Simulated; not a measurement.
# C5H9N2+: geometry at several levels, part 2 of 2

Wanted for C5H9N2+: geometry at several levels. Charge +1.

Gaussian bases.

**5. Relaxation, LDA/def2-SVP**

Contents of input.yaml:

```yaml
crystal:
  periodic: [false, false, false]
  atoms:
    - { symbol: C, position_ang: [-2.52584674, 0.28249997, 0.59152635] }
    - { symbol: C, position_ang: [-1.6615094, -0.20047012, -0.56790735] }
    - { symbol: "N", position_ang: [-0.21445269, -0.10269107, -0.27579408] }
    - { symbol: C, position_ang: [0.52621471, 1.06883243, -0.26179038] }
    - { symbol: C, position_ang: [1.81032902, 0.73686975, 0.10475353] }
    - { symbol: "N", position_ang: [1.81317093, -0.62860105, 0.30901965] }
    - { symbol: C, position_ang: [0.58341904, -1.12474553, 0.07701783] }
    - { symbol: H, position_ang: [-3.59242819, 0.18590407, 0.31004661] }
    - { symbol: H, position_ang: [-2.35711169, -0.32104321, 1.50543658] }
    - { symbol: H, position_ang: [-2.33670155, 1.34792828, 0.83087188] }
    - { symbol: H, position_ang: [-1.86476519, -1.26019209, -0.817672] }
    - { symbol: H, position_ang: [-1.83996951, 0.39067601, -1.48835541] }
    - { symbol: H, position_ang: [0.08766658, 2.03902347, -0.51735681] }
    - { symbol: H, position_ang: [2.70506012, 1.35559738, 0.22802158] }
    - { symbol: H, position_ang: [2.62443049, -1.19199821, 0.58422389] }
    - { symbol: H, position_ang: [0.28533408, -2.17635009, 0.15667813] }
total_charge: 1
basis:
  gaussian: { orbitals: def2-SVP }
hamiltonian:
  xc: lda
relax:
  f_tol: 0.004
  max_steps: 150
```

Run with:

```sh
$ dft run input.yaml --threads 4 --pin off --max-ram 10240MiB --backend cpu --events-out ev --progress --plain --runs-dir out
```

Log:

```text
Warning: RAYON_NUM_THREADS=4 ignored (pool sized by the plan → 4); use --threads N
The last accepted step is kept in <dir> (removed where the run ends without a failure and the disk answers)
Engine: dft, x86_64-unknown-linux-gnu
Functional definition: SPW92
  exchange = slater_x
  correlation = pw_c
1656 factors; their error is unknown
mean field evaluation 1: about -8206.8583 eV, gradient 8.8e1 eV
mean field evaluation 2: about -8182.5203 eV, gradient 1.3e2 eV
mean field evaluation 4: about -8225.9697 eV, gradient 1.4e1 eV
mean field evaluation 8: about -8226.3991 eV, gradient 1.9e-1 eV
mean field evaluation 16: about -8226.3061 eV, gradient 1.1e-3 eV
mean field -8226.30610822 eV, -302.3111734864 hartree, gradient 5.8e-5 eV, S^2 0.000000; 0 other end points of the search recorded, 0 dependent functions left out
the calculation of the forces begins
reference -8226.30614639 eV, -302.3111748894 hartree; 26, 26 occupied and 117, 117 virtual orbitals, 1656 factors
relax step   1: F+E_penalty+E_count = -8226.30610822 eV  Δ(F+E_penalty+E_count) = +0.000e0 eV  max|allowed force component| = 8.059e-1 eV/Å  Δτ_max = 0.0000 Å  (31 SCF iters, accepted)
these checks for a lower state are left out or cut short: starts, cluster_reference, orbital_swaps, neighbouring_geometries, increment
1656 factors; their error is unknown
mean field -8226.33380515 eV, -302.3121913299 hartree, gradient 2.1e-5 eV, S^2 0.000000; 0 other end points of the search recorded, 0 dependent functions left out
the calculation of the forces begins
reference -8226.33384323 eV, -302.3121927293 hartree; 26, 26 occupied and 117, 117 virtual orbitals, 1656 factors
relax step   2: F+E_penalty+E_count = -8226.33380515 eV  Δ(F+E_penalty+E_count) = -2.770e-2 eV  max|allowed force component| = 2.581e-1 eV/Å  Δτ_max = 0.0269 Å  (33 SCF iters, accepted)
these checks for a lower state are left out or cut short: starts, cluster_reference, orbital_swaps, neighbouring_geometries, increment
1656 factors; their error is unknown
mean field evaluation 32: about -8226.3381 eV, gradient 2.2e-4 eV
mean field -8226.33806753 eV, -302.3123479696 hartree, gradient 2.0e-5 eV, S^2 0.000000; 0 other end points of the search recorded, 0 dependent functions left out
the calculation of the forces begins
reference -8226.33810558 eV, -302.3123493678 hartree; 26, 26 occupied and 117, 117 virtual orbitals, 1656 factors
relax step   3: F+E_penalty+E_count = -8226.33806753 eV  Δ(F+E_penalty+E_count) = -4.262e-3 eV  max|allowed force component| = 4.104e-2 eV/Å  Δτ_max = 0.0110 Å  (33 SCF iters, accepted)
these checks for a lower state are left out or cut short: starts, cluster_reference, orbital_swaps, neighbouring_geometries, increment
1656 factors; their error is unknown
mean field -8226.33821688 eV, -302.3123534579 hartree, gradient 2.0e-5 eV, S^2 0.000000; 0 other end points of the search recorded, 0 dependent functions left out
the calculation of the forces begins
reference -8226.33825493 eV, -302.3123548562 hartree; 26, 26 occupied and 117, 117 virtual orbitals, 1656 factors
relax step   4: F+E_penalty+E_count = -8226.33821688 eV  Δ(F+E_penalty+E_count) = -1.493e-4 eV  max|allowed force component| = 2.039e-2 eV/Å  Δτ_max = 0.0056 Å  (33 SCF iters, accepted)
these checks for a lower state are left out or cut short: starts, cluster_reference, orbital_swaps, neighbouring_geometries, increment
1656 factors; their error is unknown
mean field -8226.33832086 eV, -302.3123572792 hartree, gradient 2.0e-5 eV, S^2 0.000000; 0 other end points of the search recorded, 0 dependent functions left out
the calculation of the forces begins
reference -8226.33835892 eV, -302.3123586780 hartree; 26, 26 occupied and 117, 117 virtual orbitals, 1656 factors
relax step   5: F+E_penalty+E_count = -8226.33832086 eV  Δ(F+E_penalty+E_count) = -1.040e-4 eV  max|allowed force component| = 1.087e-2 eV/Å  Δτ_max = 0.0063 Å  (32 SCF iters, accepted)
these checks for a lower state are left out or cut short: starts, cluster_reference, orbital_swaps, neighbouring_geometries, increment
1656 factors; their error is unknown
mean field -8226.33846793 eV, -302.3123626839 hartree, gradient 2.0e-5 eV, S^2 0.000000; 0 other end points of the search recorded, 0 dependent functions left out
the calculation of the forces begins
reference -8226.33850602 eV, -302.3123640837 hartree; 26, 26 occupied and 117, 117 virtual orbitals, 1656 factors
relax step   6: F+E_penalty+E_count = -8226.33846793 eV  Δ(F+E_penalty+E_count) = -1.471e-4 eV  max|allowed force component| = 2.927e-2 eV/Å  Δτ_max = 0.0140 Å  (32 SCF iters, accepted)
these checks for a lower state are left out or cut short: starts, cluster_reference, orbital_swaps, neighbouring_geometries, increment
1656 factors; their error is unknown
mean field -8226.33865345 eV, -302.3123695016 hartree, gradient 1.9e-5 eV, S^2 0.000000; 0 other end points of the search recorded, 0 dependent functions left out
the calculation of the forces begins
reference -8226.33869158 eV, -302.3123709031 hartree; 26, 26 occupied and 117, 117 virtual orbitals, 1656 factors
relax step   7: F+E_penalty+E_count = -8226.33865345 eV  Δ(F+E_penalty+E_count) = -1.855e-4 eV  max|allowed force component| = 4.540e-2 eV/Å  Δτ_max = 0.0268 Å  (30 SCF iters, accepted)
these checks for a lower state are left out or cut short: starts, cluster_reference, orbital_swaps, neighbouring_geometries, increment
1656 factors; their error is unknown
mean field evaluation 64: about -8226.4211 eV, gradient 1.8e0 eV
mean field -8226.33880700 eV, -302.3123751444 hartree, gradient 1.8e-5 eV, S^2 0.000000; 0 other end points of the search recorded, 0 dependent functions left out
the calculation of the forces begins
reference -8226.33884518 eV, -302.3123765477 hartree; 26, 26 occupied and 117, 117 virtual orbitals, 1656 factors
relax step   8: F+E_penalty+E_count = -8226.33880700 eV  Δ(F+E_penalty+E_count) = -1.535e-4 eV  max|allowed force component| = 4.463e-2 eV/Å  Δτ_max = 0.0301 Å  (30 SCF iters, accepted)
these checks for a lower state are left out or cut short: starts, cluster_reference, orbital_swaps, neighbouring_geometries, increment
1656 factors; their error is unknown
mean field -8226.33895006 eV, -302.3123804020 hartree, gradient 1.8e-5 eV, S^2 0.000000; 0 other end points of the search recorded, 0 dependent functions left out
the calculation of the forces begins
reference -8226.33898826 eV, -302.3123818057 hartree; 26, 26 occupied and 117, 117 virtual orbitals, 1656 factors
relax step   9: F+E_penalty+E_count = -8226.33895006 eV  Δ(F+E_penalty+E_count) = -1.431e-4 eV  max|allowed force component| = 2.424e-2 eV/Å  Δτ_max = 0.0175 Å  (31 SCF iters, accepted)
these checks for a lower state are left out or cut short: starts, cluster_reference, orbital_swaps, neighbouring_geometries, increment
1656 factors; their error is unknown
mean field -8226.33906206 eV, -302.3123845177 hartree, gradient 1.8e-5 eV, S^2 0.000000; 0 other end points of the search recorded, 0 dependent functions left out
the calculation of the forces begins
reference -8226.33910027 eV, -302.3123859218 hartree; 26, 26 occupied and 117, 117 virtual orbitals, 1656 factors
relax step  10: F+E_penalty+E_count = -8226.33906206 eV  Δ(F+E_penalty+E_count) = -1.120e-4 eV  max|allowed force component| = 1.714e-2 eV/Å  Δτ_max = 0.0098 Å  (31 SCF iters, accepted)
these checks for a lower state are left out or cut short: starts, cluster_reference, orbital_swaps, neighbouring_geometries, increment
1656 factors; their error is unknown
mean field -8226.33910579 eV, -302.3123861249 hartree, gradient 1.8e-5 eV, S^2 0.000000; 0 other end points of the search recorded, 0 dependent functions left out
the calculation of the forces begins
reference -8226.33914400 eV, -302.3123875292 hartree; 26, 26 occupied and 117, 117 virtual orbitals, 1656 factors
relax step  11: F+E_penalty+E_count = -8226.33910579 eV  Δ(F+E_penalty+E_count) = -4.373e-5 eV  max|allowed force component| = 9.921e-3 eV/Å  Δτ_max = 0.0096 Å  (31 SCF iters, accepted)
these checks for a lower state are left out or cut short: starts, cluster_reference, orbital_swaps, neighbouring_geometries, increment
1656 factors; their error is unknown
mean field evaluation 96: about -8226.3391 eV, gradient 2.5e-3 eV
mean field -8226.33912256 eV, -302.3123867412 hartree, gradient 1.8e-5 eV, S^2 0.000000; 0 other end points of the search recorded, 0 dependent functions left out
the calculation of the forces begins
reference -8226.33916078 eV, -302.3123881457 hartree; 26, 26 occupied and 117, 117 virtual orbitals, 1656 factors
relax step  12: F+E_penalty+E_count = -8226.33912256 eV  Δ(F+E_penalty+E_count) = -1.677e-5 eV  max|allowed force component| = 7.806e-3 eV/Å  Δτ_max = 0.0109 Å  (31 SCF iters, accepted)
these checks for a lower state are left out or cut short: starts, cluster_reference, orbital_swaps, neighbouring_geometries, increment
1656 factors; their error is unknown
mean field -8226.33911741 eV, -302.3123865520 hartree, gradient 1.8e-5 eV, S^2 0.000000; 0 other end points of the search recorded, 0 dependent functions left out
the calculation of the forces begins
reference -8226.33915564 eV, -302.3123879566 hartree; 26, 26 occupied and 117, 117 virtual orbitals, 1656 factors
relax step  13: F+E_penalty+E_count = -8226.33911741 eV  Δ(F+E_penalty+E_count) = +5.147e-6 eV  max|allowed force component| = 1.060e-2 eV/Å  Δτ_max = 0.0060 Å  (32 SCF iters, rejected (line search))
these checks for a lower state are left out or cut short: starts, cluster_reference, orbital_swaps, neighbouring_geometries, increment
1656 factors; their error is unknown
mean field -8226.33912799 eV, -302.3123869406 hartree, gradient 1.8e-5 eV, S^2 0.000000; 0 other end points of the search recorded, 0 dependent functions left out
the calculation of the forces begins
reference -8226.33916621 eV, -302.3123883451 hartree; 26, 26 occupied and 117, 117 virtual orbitals, 1656 factors
relax step  14: F+E_penalty+E_count = -8226.33912799 eV  Δ(F+E_penalty+E_count) = -5.426e-6 eV  max|allowed force component| = 2.218e-3 eV/Å  Δτ_max = 0.0023 Å  (33 SCF iters, accepted)
1656 factors; their error is unknown
mean field evaluation 128: about -8226.4318 eV, gradient 4.1e-1 eV
mean field -8226.33912799 eV, -302.3123869406 hartree, gradient 1.8e-5 eV, S^2 0.000000; 1 other end points of the search recorded, 0 dependent functions left out
the calculation of the forces begins
reference -8226.33916621 eV, -302.3123883451 hartree; 26, 26 occupied and 117, 117 virtual orbitals, 1656 factors
Total energy: -8226.33916621 eV, -302.3123883451 hartree
Atom 0 at    -2.498505     0.332582     0.560242 Å, force    -0.000281    -0.000232    -0.000228 eV/Å
Atom 1 at    -1.644715    -0.236023    -0.543341 Å, force    -0.000057     0.000469     0.000123 eV/Å
Atom 2 at    -0.220524    -0.123400    -0.256817 Å, force     0.000291    -0.000168     0.000707 eV/Å
Atom 3 at     0.484926     1.051022    -0.190148 Å, force    -0.000567    -0.000665    -0.000577 eV/Å
Atom 4 at     1.774444     0.730573     0.139322 Å, force     0.000773    -0.002218     0.000379 eV/Å
Atom 5 at     1.809564    -0.630186     0.267168 Å, force    -0.001395     0.000528    -0.000492 eV/Å
Atom 6 at     0.597116    -1.137446     0.027076 Å, force     0.001845     0.000802     0.000053 eV/Å
Atom 7 at    -3.569633     0.224787     0.291905 Å, force    -0.000109     0.000027     0.000024 eV/Å
Atom 8 at    -2.335018    -0.198116     1.521579 Å, force     0.000170    -0.000325     0.000282 eV/Å
Atom 9 at    -2.307390     1.415255     0.718553 Å, force     0.000155     0.000524    -0.000118 eV/Å
Atom 10 at    -1.855431    -1.313466    -0.712743 Å, force    -0.000006    -0.000632     0.000073 eV/Å
Atom 11 at    -1.826802     0.280700    -1.511302 Å, force     0.000077     0.000347    -0.000323 eV/Å
Atom 12 at     0.020585     2.027420    -0.387265 Å, force     0.000031     0.000475     0.000124 eV/Å
Atom 13 at     2.657238     1.367829     0.284756 Å, force    -0.000343     0.000920    -0.000033 eV/Å
Atom 14 at     2.639374    -1.189349     0.506183 Å, force     0.000478     0.000291     0.000150 eV/Å
Atom 15 at     0.317611    -2.200944     0.053552 Å, force    -0.001063    -0.000143    -0.000146 eV/Å
Dipole moment:     0.488876    -0.287551     0.011973 e Å
```

It took 19 s on 4 threads of Intel Xeon Platinum 8488C (Sapphire Rapids), shared host; peak memory 0.21 GiB.

Step by step:

| step | E - E(step 1) (eV) | largest force component (eV/Å) |
| --- | --- | --- |
| 1 | 0.0000 | 0.8059 |
| 2 | -0.0277 | 0.2581 |
| 3 | -0.0320 | 0.0410 |
| 4 | -0.0321 | 0.0204 |
| 5 | -0.0322 | 0.0109 |
| 6 | -0.0324 | 0.0293 |
| 7 | -0.0325 | 0.0454 |
| 8 | -0.0327 | 0.0446 |
| 9 | -0.0328 | 0.0242 |
| 10 | -0.0330 | 0.0171 |
| 11 | -0.0330 | 0.0099 |
| 12 | -0.0330 | 0.0078 |
| 13 | -0.0330 | 0.0106 |
| 14 | -0.0330 | 0.0022 |

Step 1 is the start. Step 13 was tried and not accepted.

Before: Bond lengths (14 of 16 bonds, heavy atoms first): C1–C2 1.525 Å, C2–N3 1.479 Å, N3–C4 1.386 Å, C4–C5 1.376 Å, C5–N6 1.381 Å, N3–C7 1.344 Å, N6–C7 1.346 Å, C1–H8 1.107 Å, C1–H9 1.108 Å, C1–H10 1.108 Å, C2–H11 1.108 Å, C2–H12 1.108 Å, C4–H13 1.095 Å, C5–H14 1.095 Å. Angles (14 of 27 angles, heavy atoms first): C1–C2–N3 112.5°, C2–N3–C4 125.5°, C2–N3–C7 125.6°, C4–N3–C7 108.8°, N3–C4–C5 107.3°, C4–C5–N6 106.3°, C5–N6–C7 109.7°, N3–C7–N6 107.9°, C1–C2–H11 111.7°, C1–C2–H12 111.8°, N3–C2–H11 106.7°, N3–C2–H12 106.6°, C2–C1–H8 109.0°, C2–C1–H9 111.6°.

After: Bond lengths (14 of 16 bonds, heavy atoms first): C1–C2 1.507 Å, C2–N3 1.457 Å, N3–C4 1.372 Å, C4–C5 1.369 Å, C5–N6 1.367 Å, N3–C7 1.333 Å, N6–C7 1.336 Å, C1–H8 1.109 Å, C1–H9 1.110 Å, C1–H10 1.111 Å, C2–H11 1.111 Å, C2–H12 1.112 Å, C4–H13 1.099 Å, C5–H14 1.098 Å. Angles (14 of 27 angles, heavy atoms first): C1–C2–N3 112.4°, C2–N3–C4 125.3°, C2–N3–C7 125.6°, C4–N3–C7 109.0°, N3–C4–C5 107.2°, C4–C5–N6 106.2°, C5–N6–C7 109.7°, N3–C7–N6 107.8°, C1–C2–H11 111.7°, C1–C2–H12 111.7°, N3–C2–H11 106.9°, N3–C2–H12 107.2°, C2–C1–H8 109.5°, C2–C1–H9 111.7°.

**6. Relaxation, PBE-D4/def2-SVP**

Edit input.yaml of step 5 so:

```diff
@@ -23,3 +23,4 @@
 hamiltonian:
-  xc: lda
+  xc: pbe
+  dispersion: d4
 relax:
```

Run with:

```sh
$ dft run input.yaml --threads 4 --pin off --max-ram 10240MiB --backend cpu --events-out ev --progress --plain --runs-dir out
```

Log, shortened:

```text
Warning: RAYON_NUM_THREADS=4 ignored (pool sized by the plan → 4); use --threads N
[...]
Functional definition: PBE
[...]
1656 factors; their error is unknown
[...]
mean field -8289.30415819 eV, -304.6263091215 hartree, gradient 6.6e-5 eV, S^2 0.000000; 0 other end points of the search recorded, 0 dependent functions left out
[...]
reference -8289.30419908 eV, -304.6263106242 hartree; 26, 26 occupied and 117, 117 virtual orbitals, 1656 factors
relax step   1: F+E_penalty+E_count = -8289.63237282 eV  Δ(F+E_penalty+E_count) = +0.000e0 eV  max|allowed force component| = 2.170e-2 eV/Å  Δτ_max = 0.0000 Å  (31 SCF iters, accepted)
[...]
relax step   2: F+E_penalty+E_count = -8289.63239795 eV  Δ(F+E_penalty+E_count) = -2.512e-5 eV  max|allowed force component| = 1.135e-2 eV/Å  Δτ_max = 0.0008 Å  (34 SCF iters, accepted)
[...]
Atom 6 at     0.583246    -1.124377     0.076560 Å, force     0.000222     0.000292     0.000629 eV/Å
Atom 7 at    -3.592375     0.186074     0.310582 Å, force    -0.000822    -0.000182    -0.000610 eV/Å
Atom 8 at    -2.357202    -0.320912     1.504736 Å, force     0.000486    -0.001028     0.002395 eV/Å
Atom 9 at    -2.337054     1.347675     0.830108 Å, force     0.000610     0.002326     0.000690 eV/Å
Atom 10 at    -1.863872    -1.260438    -0.816614 Å, force    -0.000307    -0.001836    -0.000206 eV/Å
Atom 11 at    -1.839970     0.389524    -1.488487 Å, force    -0.000205     0.000702    -0.001663 eV/Å
Atom 12 at     0.088072     2.039116    -0.516766 Å, force    -0.000284     0.001313    -0.000239 eV/Å
Atom 13 at     2.705349     1.354928     0.228088 Å, force     0.000760     0.000480     0.000328 eV/Å
Atom 14 at     2.624158    -1.191506     0.584037 Å, force     0.003076     0.000281     0.000746 eV/Å
Atom 15 at     0.284722    -2.175539     0.156192 Å, force    -0.000788    -0.001804     0.000041 eV/Å
Dipole moment:     0.479787    -0.277824     0.022568 e Å
```

Run time: 8.3 s. Hardware: 4 threads of Intel Xeon Platinum 8488C (Sapphire Rapids), shared host; peak memory 0.21 GiB.

The steps of the relaxation:

```csv
step,E - E(step 1) (eV),largest force component (eV/Å)
1,0.0000,0.0217
2,0.0000,0.0114
3,0.0000,0.0031
```

Step 1 is the start.

Before: Bond lengths (14 of 16 bonds, heavy atoms first): C1–C2 1.525 Å, C2–N3 1.479 Å, N3–C4 1.386 Å, C4–C5 1.376 Å, C5–N6 1.381 Å, N3–C7 1.344 Å, N6–C7 1.346 Å, C1–H8 1.107 Å, C1–H9 1.108 Å, C1–H10 1.108 Å, C2–H11 1.108 Å, C2–H12 1.108 Å, C4–H13 1.095 Å, C5–H14 1.095 Å. Angles (14 of 27 angles, heavy atoms first): C1–C2–N3 112.5°, C2–N3–C4 125.5°, C2–N3–C7 125.6°, C4–N3–C7 108.8°, N3–C4–C5 107.3°, C4–C5–N6 106.3°, C5–N6–C7 109.7°, N3–C7–N6 107.9°, C1–C2–H11 111.7°, C1–C2–H12 111.8°, N3–C2–H11 106.7°, N3–C2–H12 106.6°, C2–C1–H8 109.0°, C2–C1–H9 111.6°.

After: Bond lengths (14 of 16 bonds, heavy atoms first): C1–C2 1.524 Å, C2–N3 1.480 Å, N3–C4 1.386 Å, C4–C5 1.376 Å, C5–N6 1.380 Å, N3–C7 1.344 Å, N6–C7 1.346 Å, C1–H8 1.107 Å, C1–H9 1.108 Å, C1–H10 1.108 Å, C2–H11 1.107 Å, C2–H12 1.108 Å, C4–H13 1.095 Å, C5–H14 1.095 Å. Angles (14 of 27 angles, heavy atoms first): C1–C2–N3 112.5°, C2–N3–C4 125.5°, C2–N3–C7 125.6°, C4–N3–C7 108.8°, N3–C4–C5 107.3°, C4–C5–N6 106.3°, C5–N6–C7 109.7°, N3–C7–N6 107.9°, C1–C2–H11 111.8°, C1–C2–H12 111.8°, N3–C2–H11 106.7°, N3–C2–H12 106.6°, C2–C1–H8 109.0°, C2–C1–H9 111.6°.

**7. The levels compared**

```csv
level,C1–C2 (Å),C2–N3 (Å),N3–C4 (Å),rotational constants (MHz),CPU time
HF/STO-3G,1.5423,1.5048,1.4104,"6542.4, 1874.7, 1628.3",28 s
HF/6-31G*,1.5223,1.4797,1.3825,"6818.3, 1930.5, 1672.5",51 s
LDA/def2-SVP,1.5067,1.4571,1.3716,"6752.9, 1942.6, 1668.9",55 s
PBE-D4/def2-SVP,1.5242,1.4798,1.3859,"6619.6, 1895, 1644.8",23 s
```

Constants are for the commonest isotopes at the equilibrium geometry; times are CPU times of the relaxations.

**8. What came out**

This closing draws on all 2 parts.

```
                quantity    value
C1–C2 at PBE-D4/def2-SVP  1.524 Å
C2–N3 at PBE-D4/def2-SVP  1.480 Å
N3–C4 at PBE-D4/def2-SVP  1.386 Å
```

In words: The C1–C2 distance spreads over 0.036 Å, from LDA/def2-SVP (shortest) to HF/STO-3G.
